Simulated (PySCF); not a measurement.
# C₈H₈O₂: vibronic structure

Aim: compute the vibronic structure of C₈H₈O₂ (`C=C1C(C)=C/C1=C/C(=O)O`).

Computed with PySCF 2.14.0 and routines of our own; the level stands in each step. Atoms count from 0.

## 1. The system as given

18 atoms, charge 0, multiplicity 1; geometry from: GFN2-xTB.

## 2. Vibronic structure: TDDFT PBE0/def2-SV(P)

Job settings and geometry (Å):

```
{"job": {"kind": "vib", "xc": "PBE0", "basis": "def2-SV(P)", "tda": false}, "charge": 0, "multiplicity": 1}
C     -0.802664     0.898475     1.479159
C      0.067023     0.465213     0.585366
C      1.510424     0.665513     0.309369
C      2.535990     1.476379     0.990641
C      1.474622    -0.164250    -0.766193
C      0.047811    -0.444058    -0.601113
C     -0.829544    -1.200757    -1.269445
C     -2.242512    -1.351531    -0.940256
O     -2.852129    -0.834889    -0.034238
O     -2.852212    -2.186879    -1.809240
H     -1.829516     0.581440     1.446299
H     -0.506585     1.578517     2.261353
H      2.233525     2.523815     0.997894
H      2.629381     1.157563     2.029092
H      3.501387     1.384262     0.498736
H      2.200326    -0.502212    -1.481154
H     -0.505489    -1.765523    -2.132649
H     -3.788598    -2.274758    -1.575276
```

With the program's defaults for keys left out, this is: TDDFT PBE0/def2-SV(P) vertical-gradient vibronic structure (displaced harmonic oscillators, Condon), gas phase.

The run is started by

```bash
OMP_NUM_THREADS=1 python excited_run.py task.json out
```

This one command runs all jobs of the session in turn.

Standard output:

```text
final grid: 71576 points
cycle   1  E = -458.9820129835  dE =  1.859e+00  |g| = 9.364e-01  |ddm| = 4.930e+00
cycle   2  E = -458.6442890706  dE =  3.377e-01  |g| = 1.604e+00  |ddm| = 2.894e+00
cycle   3  E = -459.1410413666  dE = -4.968e-01  |g| = 3.247e-01  |ddm| = 2.096e+00
cycle   4  E = -459.1621046843  dE = -2.106e-02  |g| = 7.833e-02  |ddm| = 3.762e-01
cycle   5  E = -459.1631144970  dE = -1.010e-03  |g| = 2.551e-02  |ddm| = 8.370e-02
cycle   6  E = -459.1632748932  dE = -1.604e-04  |g| = 5.324e-03  |ddm| = 3.693e-02
cycle   7  E = -459.1632797928  dE = -4.900e-06  |g| = 3.092e-03  |ddm| = 9.249e-03
cycle   8  E = -459.1632821304  dE = -2.338e-06  |g| = 7.032e-04  |ddm| = 3.659e-03
cycle   9  E = -459.1632822358  dE = -1.054e-07  |g| = 3.175e-04  |ddm| = 1.135e-03
cycle  10  E = -459.1632822621  dE = -2.634e-08  |g| = 1.028e-04  |ddm| = 5.195e-04
cycle  11  E = -459.1632822643  dE = -2.155e-09  |g| = 5.535e-05  |ddm| = 1.641e-04
cycle  12  E = -459.1632822650  dE = -6.934e-10  |g| = 1.241e-05  |ddm| = 6.945e-05
converged SCF energy = -459.1632822650

Singlet excitations (eV, f): 4.222 (0.0513)  4.645 (0.0001)  5.151 (0.1871)  5.584 (0.4637)  6.041 (0.0000)  6.413 (0.3651)

State S1  4.2220 eV  f = 0.05126  H->L 0.76, H-1->L 0.23
  relaxed dipole 5.312 D, largest gradient of the excitation energy 0.0810 Eh/bohr
  mode    cm-1        S   lambda/meV  Raman
   37   1599.2    0.7206     142.9   1.000
   40   1793.0    0.4625     102.8   0.807
   39   1750.2    0.2069      44.9   0.344
    9    368.8    0.7016      32.1   0.052
    4    129.4    1.6235      26.0   0.015
   32   1310.3    0.1544      25.1   0.144
   13    609.7    0.3103      23.5   0.063
   16    703.4    0.2535      22.1   0.068
   20    824.9    0.2070      21.2   0.076
   23    969.9    0.1708      20.5   0.087
   24    983.5    0.1645      20.1   0.086
   26   1054.3    0.1380      18.0   0.083
  reorganisation energy 0.5669 eV, total S 5.799, 0-0 3.6551 eV
  absorption maximum 4.137 eV, width 0.710 eV

State S4  5.5839 eV  f = 0.46370  H-1->L 0.39, H-1->L+1 0.27, H->L+1 0.23
  relaxed dipole 3.536 D, largest gradient of the excitation energy 0.0768 Eh/bohr
  mode    cm-1        S   lambda/meV  Raman
   37   1599.2    0.4890      96.9   0.994
   40   1793.0    0.3913      87.0   1.000
   38   1703.5    0.3216      67.9   0.742
   29   1173.6    0.2736      39.8   0.300
   20    824.9    0.3871      39.6   0.209
   39   1750.2    0.0528      11.5   0.129
    4    129.4    0.4477       7.2   0.006
   36   1460.8    0.0353       6.4   0.060
   16    703.4    0.0728       6.4   0.029
    9    368.8    0.1371       6.3   0.015
   28   1112.0    0.0378       5.2   0.037
   30   1206.0    0.0322       4.8   0.037
  reorganisation energy 0.4009 eV, total S 2.963, 0-0 5.1829 eV
  absorption maximum 5.403 eV, width 0.600 eV

State S6  6.4128 eV  f = 0.36510  H-1->L+1 0.57, H->L+1 0.33
  relaxed dipole 1.718 D, largest gradient of the excitation energy 0.0829 Eh/bohr
  mode    cm-1        S   lambda/meV  Raman
   40   1793.0    0.4848     107.8   1.000
   38   1703.5    0.3960      83.6   0.737
   37   1599.2    0.3000      59.5   0.492
   26   1054.3    0.2084      27.2   0.149
   29   1173.6    0.1509      22.0   0.133
   31   1261.2    0.1179      18.4   0.120
    7    253.3    0.3620      11.4   0.015
   39   1750.2    0.0495      10.7   0.097
   16    703.4    0.1116       9.7   0.035
   20    824.9    0.0904       9.2   0.039
   24    983.5    0.0560       6.8   0.035
   32   1310.3    0.0287       4.7   0.032
  reorganisation energy 0.3950 eV, total S 2.722, 0-0 6.0178 eV
  absorption maximum 6.240 eV, width 0.506 eV

State T1  2.8999 eV  f = 0.00000  H->L 0.76, H-1->L 0.10
  relaxed dipole 2.055 D, largest gradient of the excitation energy 0.0820 Eh/bohr
  mode    cm-1        S   lambda/meV  Raman
   37   1599.2    1.4936     296.1   1.000
   29   1173.6    0.4178      60.8   0.151
   24    983.5    0.4339      52.9   0.110
   26   1054.3    0.2051      26.8   0.060
   38   1703.5    0.0863      18.2   0.066
   40   1793.0    0.0767      17.0   0.065
   27   1087.0    0.0919      12.4   0.028
   23    969.9    0.0927      11.1   0.023
   16    703.4    0.1181      10.3   0.015
   30   1206.0    0.0549       8.2   0.021
    9    368.8    0.1723       7.9   0.006
   31   1261.2    0.0499       7.8   0.021
  reorganisation energy 0.5561 eV, total S 3.673, 0-0 2.3438 eV
  absorption maximum 2.876 eV, width 0.698 eV
```

Run time: 57 s. Hardware: 1 thread of Intel Xeon Platinum 8259CL at 2.50GHz, shared host; peak memory 0.89 GiB.

## 3. Vibronic structure: TDDFT mPW1PW91/def2-SV(P)

The job, as its differences from that of step 2:

```diff
@@ -1,2 +1,2 @@
-{"job": {"kind": "vib", "xc": "PBE0", "basis": "def2-SV(P)", "tda": false}, "charge": 0, "multiplicity": 1}
+{"job": {"kind": "vib", "xc": "mPW1PW91", "basis": "def2-SV(P)", "tda": false, "nstates": 4}, "charge": 0, "multiplicity": 1}
 C     -0.802664     0.898475     1.479159
```

Method: TDDFT mPW1PW91/def2-SV(P) vertical-gradient vibronic structure (displaced harmonic oscillators, Condon), gas phase.

Standard output:

```text
final grid: 71576 points
cycle   1  E = -459.3909115563  dE =  1.862e+00  |g| = 9.516e-01  |ddm| = 4.942e+00
cycle   2  E = -459.0450593843  dE =  3.459e-01  |g| = 1.624e+00  |ddm| = 2.909e+00
cycle   3  E = -459.5547664274  dE = -5.097e-01  |g| = 3.300e-01  |ddm| = 2.112e+00
cycle   4  E = -459.5765112318  dE = -2.174e-02  |g| = 8.021e-02  |ddm| = 3.816e-01
cycle   5  E = -459.5775700653  dE = -1.059e-03  |g| = 2.597e-02  |ddm| = 8.512e-02
cycle   6  E = -459.5777366358  dE = -1.666e-04  |g| = 5.383e-03  |ddm| = 3.746e-02
cycle   7  E = -459.5777416393  dE = -5.004e-06  |g| = 3.128e-03  |ddm| = 9.364e-03
cycle   8  E = -459.5777440332  dE = -2.394e-06  |g| = 7.171e-04  |ddm| = 3.715e-03
cycle   9  E = -459.5777441437  dE = -1.105e-07  |g| = 3.198e-04  |ddm| = 1.154e-03
cycle  10  E = -459.5777441705  dE = -2.675e-08  |g| = 1.033e-04  |ddm| = 5.245e-04
cycle  11  E = -459.5777441726  dE = -2.165e-09  |g| = 5.611e-05  |ddm| = 1.662e-04
cycle  12  E = -459.5777441734  dE = -7.167e-10  |g| = 1.261e-05  |ddm| = 6.986e-05
converged SCF energy = -459.5777441734

Singlet excitations (eV, f): 4.217 (0.0514)  4.661 (0.0001)  5.152 (0.1937)  5.581 (0.4568)

State S1  4.2165 eV  f = 0.05139  H->L 0.76, H-1->L 0.23
  relaxed dipole 5.329 D, largest gradient of the excitation energy 0.0809 Eh/bohr
  mode    cm-1        S   lambda/meV  Raman
   37   1599.2    0.7235     143.4   1.000
   40   1793.0    0.4619     102.7   0.803
   39   1750.2    0.2070      44.9   0.343
    9    368.8    0.6959      31.8   0.051
    4    129.4    1.6282      26.1   0.015
   32   1310.3    0.1544      25.1   0.143
   13    609.7    0.3104      23.5   0.062
   16    703.4    0.2511      21.9   0.067
   20    824.9    0.2066      21.1   0.076
   23    969.9    0.1700      20.4   0.086
   24    983.5    0.1647      20.1   0.086
   26   1054.3    0.1377      18.0   0.083
  reorganisation energy 0.5668 eV, total S 5.793, 0-0 3.6497 eV
  absorption maximum 4.132 eV, width 0.710 eV

State S3  5.1516 eV  f = 0.19374  H->L+1 0.38, H-1->L 0.35, H->L 0.13
  relaxed dipole 2.486 D, largest gradient of the excitation energy 0.0923 Eh/bohr
  mode    cm-1        S   lambda/meV  Raman
   37   1599.2    1.2158     241.1   1.000
   24    983.5    0.4934      60.2   0.153
   40   1793.0    0.2610      58.0   0.270
   31   1261.2    0.2769      43.3   0.142
   29   1173.6    0.2769      40.3   0.123
   38   1703.5    0.0948      20.0   0.088
   18    802.5    0.1658      16.5   0.034
   16    703.4    0.1583      13.8   0.025
   27   1087.0    0.0857      11.5   0.033
   30   1206.0    0.0721      10.8   0.034
   11    454.0    0.1855      10.4   0.012
   36   1460.8    0.0434       7.9   0.030
  reorganisation energy 0.5568 eV, total S 3.525, 0-0 4.5948 eV
  absorption maximum 4.999 eV, width 0.680 eV

State S4  5.5805 eV  f = 0.45676  H-1->L 0.39, H-1->L+1 0.27, H->L+1 0.23
  relaxed dipole 3.548 D, largest gradient of the excitation energy 0.0771 Eh/bohr
  mode    cm-1        S   lambda/meV  Raman
   37   1599.2    0.4921      97.6   0.986
   40   1793.0    0.3970      88.3   1.000
   38   1703.5    0.3154      66.6   0.717
   20    824.9    0.3915      40.0   0.209
   29   1173.6    0.2737      39.8   0.295
   39   1750.2    0.0505      11.0   0.121
    4    129.4    0.4678       7.5   0.006
   16    703.4    0.0779       6.8   0.030
   36   1460.8    0.0351       6.4   0.059
    9    368.8    0.1291       5.9   0.014
   28   1112.0    0.0369       5.1   0.036
   30   1206.0    0.0317       4.7   0.036
  reorganisation energy 0.4016 eV, total S 2.989, 0-0 5.1790 eV
  absorption maximum 5.399 eV, width 0.610 eV

State T1  2.8843 eV  f = 0.00000  H->L 0.75, H-1->L 0.11
  relaxed dipole 2.059 D, largest gradient of the excitation energy 0.0817 Eh/bohr
  mode    cm-1        S   lambda/meV  Raman
   37   1599.2    1.4966     296.7   1.000
   29   1173.6    0.4177      60.8   0.150
   24    983.5    0.4370      53.3   0.110
   26   1054.3    0.1999      26.1   0.058
   38   1703.5    0.0824      17.4   0.062
   40   1793.0    0.0768      17.1   0.064
   27   1087.0    0.0908      12.2   0.028
   23    969.9    0.0924      11.1   0.023
   16    703.4    0.1176      10.3   0.015
   30   1206.0    0.0553       8.3   0.021
   31   1261.2    0.0518       8.1   0.022
    9    368.8    0.1708       7.8   0.006
  reorganisation energy 0.5553 eV, total S 3.661, 0-0 2.3290 eV
  absorption maximum 2.861 eV, width 0.698 eV
```

It took 54 s on 1 thread of Intel Xeon Platinum 8259CL at 2.50GHz, shared host; peak memory 0.95 GiB.

## 4. What came out

```
                                                                                           quantity                     value
    S1: vertical, reorganisation, 0-0, total S (step 2, TDDFT PBE0/def2-SV(P), modes from GFN2-xTB)  4.22, 0.57, 3.66 eV; 5.8
    S4: vertical, reorganisation, 0-0, total S (step 2, TDDFT PBE0/def2-SV(P), modes from GFN2-xTB)  5.58, 0.40, 5.18 eV; 3.0
    S6: vertical, reorganisation, 0-0, total S (step 2, TDDFT PBE0/def2-SV(P), modes from GFN2-xTB)  6.41, 0.40, 6.02 eV; 2.7
S1: vertical, reorganisation, 0-0, total S (step 3, TDDFT mPW1PW91/def2-SV(P), modes from GFN2-xTB)  4.22, 0.57, 3.65 eV; 5.8
S3: vertical, reorganisation, 0-0, total S (step 3, TDDFT mPW1PW91/def2-SV(P), modes from GFN2-xTB)  5.15, 0.56, 4.59 eV; 3.5
S4: vertical, reorganisation, 0-0, total S (step 3, TDDFT mPW1PW91/def2-SV(P), modes from GFN2-xTB)  5.58, 0.40, 5.18 eV; 3.0
```

In words: The vibronic model keeps the ground-state modes (from xTB) and shifts them along the gradient alone, so it can miss much of the relaxation that a full optimisation finds.
